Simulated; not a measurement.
# CH4GeS: rigid scan of one bond length in Python

How does the energy of CH4GeS change as one bond is stretched? Aim: a rigid scan of one bond length, for CH4GeS, run from a script. SMILES: S=[CH][GeH3].

Program: the Python package of the program. Level of theory: r2SCAN/def2-SVP. These are calculated values, not measurements.

**1. The system**

Bond lengths: S1–C2 1.476 Å, C2–Ge3 1.911 Å, C2–H4 1.039 Å, Ge3–H5 1.541 Å, Ge3–H6 1.558 Å, Ge3–H7 1.610 Å. Angles: S1–C2–Ge3 120.4°, S1–C2–H4 121.7°, Ge3–C2–H4 117.7°, C2–Ge3–H5 110.5°, C2–Ge3–H6 110.5°, C2–Ge3–H7 108.9°, H5–Ge3–H6 110.7°, H5–Ge3–H7 108.6°, H6–Ge3–H7 107.6°.

The script holds or builds the structure itself.

**2. The script**

scan_ch4ges.py reads:

```python
# -*- coding: utf-8 -*-
"""Potential curve of CH4GeS along one bond."""

import dft as az
import matplotlib.pyplot as plt
import numpy as np


def main():
    molecule = (
        az.Crystal.molecule()
        .atom("S", [-0.3243, -1.9071, 1.1472])
        .atom("C", [-0.5529, -1.0111, -0.0026])
        .atom("Ge", [0.3019, 0.6962, -0.0834])
        .atom("H", [-1.1077, -1.3129, -0.8276])
        .atom("H", [-0.0229, 1.4012, -1.4152])
        .atom("H", [-0.1281, 1.58, 1.126])
        .atom("H", [1.8952, 0.4856, 0.0099])
    )

    symbols = [site.symbol for site in molecule.cartesian_sites]
    start = np.array([site.position_ang for site in molecule.cartesian_sites])
    axis = (start[6] - start[2]) / np.linalg.norm(start[6] - start[2])
    moving = [6]
    lengths, energies = [1.417, 1.481, 1.545, 1.61, 1.674, 1.739, 1.803, 1.9], []
    for length in lengths:
        xyz = start.copy()
        xyz[moving] += (length - np.linalg.norm(start[6] - start[2])) * axis
        point = az.Crystal.molecule()
        for symbol, place in zip(symbols, xyz):
            point = point.atom(symbol, place.tolist())
        setup = (
            point.calculation()
            .basis(gaussian="def2-SVP")  # the orbital basis, by name
            .functional("r2scan")
        )
        summary = setup.run(threads=1, pin="off").report
        energies.append(summary["free_energy_ev"])
        print(f"r = {length:6.3f} A  E = {energies[-1]:.5f} eV  <S^2> = {abs(summary['mean_field']['state']['spin_squared']):.3f}")

    # quartic fit about the minimum
    fit = np.polynomial.Polynomial.fit(lengths, np.array(energies) - min(energies), 4).convert()
    roots = [r.real for r in fit.deriv().roots() if abs(r.imag) < 1e-9 and fit.deriv(2)(r.real) > 0]
    r_e = min(roots, key=lambda r: abs(r - lengths[int(np.argmin(energies))]))
    print(f"minimum of the fit at {r_e:.4f} A, force constant {fit.deriv(2)(r_e):.2f} eV/A^2")
    plt.figure(figsize=(4.5, 3))
    plt.plot(lengths, np.array(energies) - min(energies), "o-")
    plt.xlabel("bond length (A)")
    plt.ylabel("E - E(min) (eV)")
    plt.tight_layout()
    plt.savefig("scan.png", dpi=100)


if __name__ == "__main__":
    main()
```

**3. The calls as engine input**

The engine receives this input (first run):

```yaml
crystal:
  periodic: [false, false, false]
  atoms:
    - { symbol: S, position_ang: [-0.3243, -1.9071, 1.1472] }
    - { symbol: C, position_ang: [-0.5529, -1.0111, -0.0026] }
    - { symbol: Ge, position_ang: [0.3019, 0.6962, -0.0834] }
    - { symbol: H, position_ang: [-1.1077, -1.3129, -0.8276] }
    - { symbol: H, position_ang: [-0.0229, 1.4012, -1.4152] }
    - { symbol: H, position_ang: [-0.1281, 1.58, 1.126] }
    - { symbol: H, position_ang: [1.7043203795612911, 0.5108301814249621, -0.0012774735372695235] }
basis:
  gaussian:
    orbitals: def2-SVP
hamiltonian:
  xc: r2scan
```

**4. Running it**

Launch:

```bash
python scan_ch4ges.py
```

Standard output:

```text
r =  1.417 A  E = -68440.76821 eV  <S^2> = 0.000
r =  1.481 A  E = -68440.88286 eV  <S^2> = 0.000
r =  1.545 A  E = -68440.90880 eV  <S^2> = 0.000
r =  1.610 A  E = -68440.86647 eV  <S^2> = 0.000
r =  1.674 A  E = -68440.77419 eV  <S^2> = 0.000
r =  1.739 A  E = -68440.64267 eV  <S^2> = 0.000
r =  1.803 A  E = -68440.48632 eV  <S^2> = 0.000
r =  1.900 A  E = -68440.21605 eV  <S^2> = 0.000
minimum of the fit at 1.5352 A, force constant 17.16 eV/A^2
```

It took 28 s on 1 thread of Arm Neoverse V2, shared host; peak memory 0.24 GiB.

**5. What changed from run to run**

The engine's inputs for some of the other runs:

Run 4, against run 1:

```diff
@@ -10 +10 @@
-    - { symbol: H, position_ang: [1.7043203795612911, 0.5108301814249621, -0.0012774735372695235] }
+    - { symbol: H, position_ang: [1.8953345879277903, 0.48558221036992866, 0.009907881160900545] }
```

Run 5, against run 1:

```diff
@@ -10 +10 @@
-    - { symbol: H, position_ang: [1.7043203795612911, 0.5108301814249621, -0.0012774735372695235] }
+    - { symbol: H, position_ang: [1.9586760870752302, 0.47720982618587615, 0.013617014325060557] }
```

Run 7, against run 1:

```diff
@@ -10 +10 @@
-    - { symbol: H, position_ang: [1.7043203795612911, 0.5108301814249621, -0.0012774735372695235] }
+    - { symbol: H, position_ang: [2.0863487962942893, 0.46033423931489525, 0.0210932358590706] }
```

**6. The runs side by side**

From the records of these 8 runs:

```
run  distance (Å)  energy from run 3 (eV)  SCF cycles  CPU time (s)
  1          1.42                  0.1406          17           3.4
  2          1.48                  0.0259          17           3.4
  3          1.54                  0.0000          17           3.5
  4          1.61                  0.0423          17           3.4
  5          1.67                  0.1346          17           3.4
  6          1.74                  0.2661          17           3.4
  7          1.80                  0.4225          17           3.4
  8          1.90                  0.6928          17           3.4
```

**7. What came out**

```
                        quantity     value
bond length at the fit's minimum  1.5352 Å
                   runs compared         8
                 range of energy  0.693 eV
      lowest point, distance (Å)      1.54
```

What this shows: The lowest point, at 1.54, lies inside the range. The ends stand 0.141 and 0.693 eV above it. What to keep in mind:
- The rest of the molecule is held rigid at a force-field or estimated start geometry, and the basis set is modest; single-reference methods fail as a bond breaks.
- The orbitals are restricted, so S² is zero by construction.
